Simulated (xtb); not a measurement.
# C3H9SV (VSMe3) at GFN2-xTB

Aim: the vertical ionisation energy of C3H9SV (VSMe3) at GFN2-xTB, from 2 runs. 

Program for the calculation: xtb 6.7.1.

2 further runs of the same task are left out: 2 set aside as unsound or not needed.

### Step 1. The system as given

C3H9SV has 14 atoms, charge 0, and is taken as a singlet. As SMILES, `[CH3][V]([CH3])([CH3])=[S]`. Geometry: a GFN2-xTB relaxation, a rough one for these elements and not checked as a minimum.

Bond lengths: V1–S2 2.029 Å, V1–C3 2.002 Å, V1–C7 2.002 Å, V1–C11 2.002 Å, C3–H4 1.095 Å, C3–H5 1.100 Å, C3–H6 1.095 Å, C7–H8 1.095 Å, C7–H9 1.100 Å, C7–H10 1.095 Å, C11–H12 1.096 Å, C11–H13 1.095 Å, C11–H14 1.100 Å. Some angles: S2–V1–C3 102.1°, S2–V1–C7 102.0°, S2–V1–C11 102.0°, C3–V1–C7 115.7°, C3–V1–C11 115.8°, C7–V1–C11 115.8°, V1–C3–H4 112.4°, V1–C3–H5 106.6°, V1–C3–H6 111.6°, V1–C7–H8 112.0°.

### Step 2. Energy and gradient at GFN2-xTB

.CHRG reads:

```
0
```

.UHF reads:

```
0
```

struc.xyz reads:

```xyz
14
start
V      0.001990     0.001270     0.278110
S      0.012840     0.009950     2.306760
C      1.957400     0.008520    -0.152110
H      2.478280     0.864470     0.289170
H      2.037590     0.066960    -1.247480
H      2.449140    -0.907640     0.192790
C     -0.986870     1.691080    -0.141540
H     -2.011730     1.672430     0.244650
H     -1.019410     1.771790    -1.237830
H     -0.482720     2.573570     0.266000
C     -0.972090    -1.700900    -0.126200
H     -2.004360    -1.672650     0.239580
H     -0.477280    -2.575440     0.309080
H     -0.982790    -1.803410    -1.220980
```

Launch:

```
xtb --grad -- struc.xyz > struc.out 2> xtb.err
```

The log of the run:

```text
* xtb version 6.7.1
[...]
          :  # basis functions                  41          :
[...]
          :  # electrons                        32          :
[...]
          :  Hamiltonian                  GFN2-xTB          :
[...]
          :  net charge                          0          :
          :  unpaired electrons                  0          :
[...]
   *** convergence criteria satisfied after 32 iterations ***
[...]
         ::                     SUMMARY                     ::
         :::::::::::::::::::::::::::::::::::::::::::::::::::::
         :: total energy             -16.120379591288 Eh    ::
         :: gradient norm              0.000337675698 Eh/a0 ::
         :: HOMO-LUMO gap              1.742912110163 eV    ::
         ::.................................................::
         :: SCC energy               -16.305172915553 Eh    ::
         :: -> isotropic ES            0.008132917610 Eh    ::
         :: -> anisotropic ES          0.002647799444 Eh    ::
         :: -> anisotropic XC          0.003392253212 Eh    ::
         :: -> dispersion             -0.008422931517 Eh    ::
         :: repulsion energy           0.184793324266 Eh    ::
         :: add. restraining           0.000000000000 Eh    ::
         :: total charge              -0.000000000000 e     ::
         :::::::::::::::::::::::::::::::::::::::::::::::::::::
[...]
        16        2.0000           -0.3848595             -10.4726 (HOMO)
        17                         -0.3208087              -8.7296 (LUMO)
[...]
     #   Z          covCN         q      C6AA      α(0)
     1  23 V        3.404     0.234   119.296    19.665
     2  16 S        0.848    -0.192   147.169    20.519
     3   6 C        3.617    -0.163    24.211     7.098
     4   1 H        0.925     0.056     2.252     2.347
     5   1 H        0.927     0.038     2.470     2.458
     6   1 H        0.925     0.055     2.259     2.350
     7   6 C        3.617    -0.163    24.210     7.098
     8   1 H        0.925     0.055     2.258     2.350
     9   1 H        0.927     0.038     2.470     2.458
    10   1 H        0.925     0.056     2.252     2.347
    11   6 C        3.617    -0.163    24.209     7.098
    12   1 H        0.925     0.055     2.258     2.350
    13   1 H        0.925     0.055     2.253     2.347
    14   1 H        0.927     0.039     2.468     2.457
[...]
molecular dipole:
                 x           y           z       tot (Debye)
 q only:       -0.005      -0.004      -0.693
   full:       -0.014      -0.011      -2.020       5.135
molecular quadrupole (traceless):
[...]
          | TOTAL ENERGY              -16.120379591288 Eh   |
          | GRADIENT NORM               0.000337675698 Eh/α |
          | HOMO-LUMO GAP               1.742912110163 eV   |
           -------------------------------------------------
[...]
```

Standard error:

```text
normal termination of xtb
```

It took 0.11 s on 1 thread of AMD EPYC, shared host.

### Step 3. The doublet cation, same level

mol.coord reads:

```
$coord
      0.003760554988      0.002399952178      0.525551732520  v
      0.024264083440      0.018802774940      4.359144635242  s
      3.698949916342      0.016100466582     -0.287446240817  c
      4.683270460138      1.633611542955      0.546452103458  h
      3.850487054276      0.126536061305     -2.357395545948  h
      4.628203840866     -1.715191019755      0.364320299567  h
     -1.864914020609      3.195678054832     -0.267471835680  c
     -3.801618736693      3.160434662608      0.462321496390  h
     -1.926405708705      3.348197850351     -2.339159688846  h
     -0.912208594879      4.863342462553      0.502667149150  h
     -1.836983868487     -3.214235165376     -0.238483436928  c
     -3.787691455155     -3.160850402355      0.452740584938  h
     -0.901928484761     -4.866876250406      0.584076550599  h
     -1.857203938021     -3.407950990411     -2.307317803646  h
$end
```

Launch:

```
xtb mol.coord --gfn 2 --json --grad --chrg 1 -u 1 -P 1 | tee xtb.out
```

The log of the run, shortened:

```text
* xtb version 6.7.1
[...]
          :  # basis functions                  41          :
[...]
          :  # electrons                        31          :
[...]
          :  Hamiltonian                  GFN2-xTB          :
[...]
          :  net charge                          1          :
          :  unpaired electrons                  1          :
[...]
   *** convergence criteria satisfied after 52 iterations ***
[...]
         ::                     SUMMARY                     ::
         :::::::::::::::::::::::::::::::::::::::::::::::::::::
         :: total energy             -15.634866180807 Eh    ::
         :: gradient norm              0.021021700788 Eh/a0 ::
         :: HOMO-LUMO gap              1.741181910092 eV    ::
         ::.................................................::
         :: SCC energy               -15.819659505068 Eh    ::
         :: -> isotropic ES            0.083695712034 Eh    ::
         :: -> anisotropic ES         -0.010444037899 Eh    ::
         :: -> anisotropic XC          0.007042033681 Eh    ::
         :: -> dispersion             -0.007344495978 Eh    ::
         :: repulsion energy           0.184793324261 Eh    ::
         :: add. restraining           0.000000000000 Eh    ::
         :: total charge               1.000000000001 e     ::
         :::::::::::::::::::::::::::::::::::::::::::::::::::::
[...]
        16        1.6908           -0.5870333             -15.9740 (HOMO)
        17                         -0.5230460             -14.2328 (LUMO)
[...]
molecular dipole:
                 x           y           z       tot (Debye)
 q only:        0.001       0.001       0.430
   full:       -0.004      -0.004      -0.464       1.180
molecular quadrupole (traceless):
[...]
          | TOTAL ENERGY              -15.634866180807 Eh   |
          | GRADIENT NORM               0.021021700788 Eh/α |
          | HOMO-LUMO GAP               1.741181910092 eV   |
           -------------------------------------------------
[...]
```

Standard error:

```text
normal termination of xtb
```

Run time: 0.12 s. Hardware: 1 thread of AMD EPYC, shared host.

### Step 4. Summary of results

At GFN2-xTB:

```
                                          quantity          value
                      singlet C3H9SV: total energy   -16.12038 Eh
                     singlet C3H9SV: dipole moment         5.13 D
                       singlet C3H9SV: HOMO energy      -10.47 eV
                       singlet C3H9SV: LUMO energy       -8.73 eV
                     singlet C3H9SV: HOMO–LUMO gap        1.74 eV
                 singlet C3H9SV: dispersion energy  -22.11 kJ/mol
          singlet C3H9SV: largest force on an atom     0.007 eV/Å
    singlet C3H9SV: mean polarisability (D4 model)     82.9 bohr³
                      doublet cation: total energy   -15.63487 Eh
       doublet cation: HOMO energy (partly filled)      -15.97 eV
                       doublet cation: LUMO energy      -14.23 eV
                 doublet cation: dispersion energy  -19.28 kJ/mol
          doublet cation: largest force on an atom     0.546 eV/Å
    doublet cation: mean polarisability (D4 model)     78.3 bohr³
vertical ionisation energy (to the doublet cation)      13.211 eV
```

In words: The vertical ionisation energy comes to 13.21 eV (1275 kJ/mol). xTB total energies overstate such differences by several eV unless an empirical shift is taken off; none is applied here. Mulliken charges (singlet C3H9SV) run from -0.19 on S2 to +0.23 on V1. Mulliken charges (doublet cation) run from -0.15 on C7 to +0.24 on V1.
